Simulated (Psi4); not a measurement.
# SiClF2 (SMILES F[Si](F)Cl): UB3LYP/def2-QZVP (density fitting, sweep point 5)

What is the vertical ionisation energy of SiClF2 at UB3LYP/def2-QZVP (density fitting, sweep point 5)? The job is set up through a Python script.

Program for the calculation: Psi4 1.11.

## Step 1: The molecule

SiClF2: 4 atoms, total charge 0, spin state doublet. As SMILES, `F[Si](F)Cl`. The coordinates come from a PBE0-D4/def2-TZVP relaxation.

Bond lengths: F1–Si2 1.585 Å, Si2–F3 1.585 Å, Si2–Cl4 2.036 Å. Angles: F1–Si2–F3 107.0°, F1–Si2–Cl4 108.9°, F3–Si2–Cl4 108.9°.

## Step 2: The energy at UB3LYP/def2-QZVP (density fitting, sweep point 5)

run.py

```python
import psi4

psi4.set_memory(1600000000)
psi4.set_num_threads(1)
psi4.core.set_output_file('clf2si.out', False)

geom = psi4.geometry("""
0 2
F      1.308200     0.129000     0.798000
Si     0.221200    -0.316500    -0.265700
F     -0.871800    -1.157400     0.514900
Cl    -0.657600     1.344900    -1.047300
symmetry c1
""")

psi4.set_options({
    'basis': 'def2-QZVP',
    'reference': 'uks',
    'puream': True,
    'scf_type': 'df',
    'dft_radial_points': 99,
    'dft_spherical_points': 590,
    'maxiter': 150,
})

energy_value, wavefunction = psi4.energy("b3lyp", molecule=geom, return_wfn=True)
print(f'total energy {energy_value:.8f} hartree = {energy_value * 27.211386:.5f} eV')
```

Command:

```bash
python run.py
```

clf2si.out:

```text
[...]
  Running in c1 symmetry.
[...]
  Nuclear repulsion =  217.599299908054007
[...]
  Multiplicity = 2
[...]
  Nalpha       = 25
  Nbeta        = 24
[...]
    Number of basis functions: 254
[...]
   @DF-UKS iter   1:  -949.57151087835553   -2.71670e-01   2.72409e-03 ADIIS/DIIS
[...]
   @DF-UKS iter   8:  -949.69744503581501   -3.32136e-07   5.70478e-07 DIIS
[...]
   @S^2 Observed:                7.514862754E-01
[...]
    Orbital Energies [Eh]
    ---------------------
    Alpha Occupied:
       1A   -101.554013     2A    -66.224392     3A    -24.710813
       4A    -24.710791     5A     -9.486715     6A     -7.247147
       7A     -7.241376     8A     -7.240925     9A     -5.380919
      10A     -3.740772    11A     -3.738669    12A     -3.738559
      13A     -1.238934    14A     -1.220511    15A     -0.863367
      16A     -0.595655    17A     -0.532618    18A     -0.504547
      19A     -0.499778    20A     -0.470822    21A     -0.456173
      22A     -0.447219    23A     -0.371262    24A     -0.364335
      25A     -0.267969
    Alpha Virtual:
[...]
  @DF-UKS Final Energy:  -949.69744503581501
   => Energetics <=
    Nuclear Repulsion Energy =            217.5992999080540073
    One-Electron Energy =               -1748.8956345786195925
    Two-Electron Energy =                 638.2379155005055509
    DFT Exchange-Correlation Energy =     -56.6390258657550021
    Empirical Dispersion Energy =           0.0000000000000000
    VV10 Nonlocal Energy =                  0.0000000000000000
    Total Energy =                       -949.6974450358150079
[...]
 Multipole Moments:
 ------------------------------------------------------------------------------------
     Multipole            Electronic (a.u.)      Nuclear  (a.u.)        Total (a.u.)
 ------------------------------------------------------------------------------------
 L = 1.  Multiply by 2.5417464519 to convert [e a0] to [Debye]
 Dipole X            :          0.1526593           -0.0394346            0.1132247
 Dipole Y            :         -0.3548679            0.2454116           -0.1094562
 Dipole Z            :          0.4353481           -0.8120431           -0.3766950
 Magnitude           :                                                    0.4082886
[...]
```

Standard output:

```text
total energy -949.69744504 hartree = -25842.58376 eV
```

It took 38 s on 1 thread of Intel Xeon Platinum 8375C at 2.90GHz (Ice Lake), shared host; peak memory 1 GiB.

## Step 3: The singlet cation at the same level

run.py

```python
import psi4

psi4.set_memory('1600 MB')
psi4.set_num_threads(1)
psi4.set_output_file('psi4.out', False)

geom = psi4.geometry("""
1 1
F      1.308200     0.129000     0.798000
Si     0.221200    -0.316500    -0.265700
F     -0.871800    -1.157400     0.514900
Cl    -0.657600     1.344900    -1.047300
symmetry c1
""")

psi4.set_options(dict(basis='def2-QZVP', reference='rks', puream=True, scf_type='df', dft_radial_points=99, dft_spherical_points=590))

E = psi4.energy('B3LYP', molecule=geom)
print(f'total energy {E:.8f} hartree = {E * 27.211386:.5f} eV')
```

Command:

```bash
python run.py
```

psi4.out:

```text
[...]
  Running in c1 symmetry.
[...]
  Nuclear repulsion =  217.599299908054007
[...]
  Multiplicity = 1
[...]
  Nalpha       = 24
  Nbeta        = 24
[...]
    Number of basis functions: 254
[...]
   @DF-RKS iter   1:  -949.20601614182988    9.38252e-02   2.55856e-03 ADIIS/DIIS
[...]
   @DF-RKS iter   8:  -949.32921100484020   -2.17256e-07   3.94196e-07 DIIS
[...]
    Orbital Energies [Eh]
    ---------------------
    Doubly Occupied:
       1A   -101.822991     2A    -66.548380     3A    -24.969128
       4A    -24.969113     5A     -9.751730     6A     -7.514011
       7A     -7.505762     8A     -7.504704     9A     -5.698095
      10A     -4.060869    11A     -4.054894    12A     -4.054603
      13A     -1.486042    14A     -1.466750    15A     -1.110227
      16A     -0.840750    17A     -0.773782    18A     -0.748156
      19A     -0.741169    20A     -0.711383    21A     -0.698017
      22A     -0.689690    23A     -0.609390    24A     -0.602210
[...]
  @DF-RKS Final Energy:  -949.32921100484020
   => Energetics <=
    Nuclear Repulsion Energy =            217.5992999080540073
    One-Electron Energy =               -1735.8235006428042198
    Two-Electron Energy =                 625.2323557371015568
    DFT Exchange-Correlation Energy =     -56.3373660071915907
    Empirical Dispersion Energy =           0.0000000000000000
    VV10 Nonlocal Energy =                  0.0000000000000000
    Total Energy =                       -949.3292110048402037
[...]
 Multipole Moments:
 ------------------------------------------------------------------------------------
     Multipole            Electronic (a.u.)      Nuclear  (a.u.)        Total (a.u.)
 ------------------------------------------------------------------------------------
 L = 1.  Multiply by 2.5417464519 to convert [e a0] to [Debye]
 Dipole X            :          0.5092854           -0.0394346            0.4698508
 Dipole Y            :         -0.8064634            0.2454116           -0.5610518
 Dipole Z            :         -0.2589576           -0.8120431           -1.0710007
 Magnitude           :                                                    1.2971436
[...]
```

On the terminal:

```text
total energy -949.32921100 hartree = -25832.56360 eV
```

Run time: 23 s. Hardware: 1 thread of Intel Xeon Platinum 8375C at 2.90GHz (Ice Lake), shared host; peak memory 1 GiB.

## Step 4: Summary of results

At UB3LYP/def2-QZVP (density fitting, sweep point 5):

| quantity | value |
| --- | --- |
| doublet SiClF2: total energy | -949.69745 Eh |
| doublet SiClF2: dipole moment | 1.04 D |
| doublet SiClF2: HOMO energy (highest over α and β) | -7.29 eV |
| doublet SiClF2: LUMO energy (lowest over α and β) | -3.87 eV |
| doublet SiClF2: ⟨S²⟩ | 0.751 |
| singlet cation: total energy | -949.32921 Eh |
| singlet cation: HOMO energy | -16.39 eV |
| singlet cation: LUMO energy | -12.55 eV |
| singlet cation: HOMO–LUMO gap | 3.83 eV |
| vertical ionisation energy (to the singlet cation) | 10.020 eV |

What this shows: The vertical ionisation energy comes to 10.02 eV (231 kcal/mol). Only the singlet of the ionised species was computed; a triplet could lie lower.
